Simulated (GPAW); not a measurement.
**NbSi in GPAW: the effect of functional**

NbSi:

```
Nb Si
1.0
     0.00000    2.57383    2.57383
     2.57383    0.00000    2.57383
     2.57383    2.57383    0.00000
Nb Si
1 1
Direct
  0.00000 0.00000 0.00000
  0.50000 0.50000 0.50000
```

The cell was built by a generator and needn't be a form met in nature.

Alike in all runs:

```yaml
Program: GPAW 26.7.0
Task: relaxation of cell and atoms
Cutoff: 600 eV
Basis: pw
k_mesh: 8 × 8 × 8
Occupations: fermi-dirac, width 0.05 eV
Spin: no spin polarisation
```

Each run relaxes the cell or the atoms first.

```csv
functional,potentials or basis,relaxed volume (Å³/atom)
LDA,the program's PAW data sets (release 1.2.1) made for this functional,16.24
BLYP,PAW data sets generated in the run's folder for this functional,17.79
revPBE,the program's PAW data sets (release 1.2.1) made for this functional,17.25
AM05,PAW data sets generated in the run's folder for this functional,?
PW91,PAW data sets generated in the run's folder for this functional,17.05
SCAN,GPAW PAW data sets (gpaw-data 1.2.1),16.77
RPBE,the program's PAW data sets (release 1.2.1) made for this functional,17.33
```

What does the run with functional AM05 give?

Relaxed volume 16.45 Å³/atom.

Caveats: the real-space grid changes only in steps as the cell moves; the relaxation stopped at its first step, so nothing moved (some runs); the PAW data sets were made with another functional, which shifts forces and pressure a little (some runs).

Runs at the PBE level aren't shown here.

Wall-clock times with 2 atoms in the input: PW91 cell relaxation, 21 s; revPBE cell relaxation, 41 s; RPBE cell relaxation, 41 s; BLYP cell relaxation, 42 s; AM05 cell relaxation, 46 s; LDA cell relaxation, 52 s; SCAN cell relaxation, 3.3 min. They ran on one thread of Arm Neoverse V1. This isn't a like-for-like benchmark. The hosts were shared with other jobs.
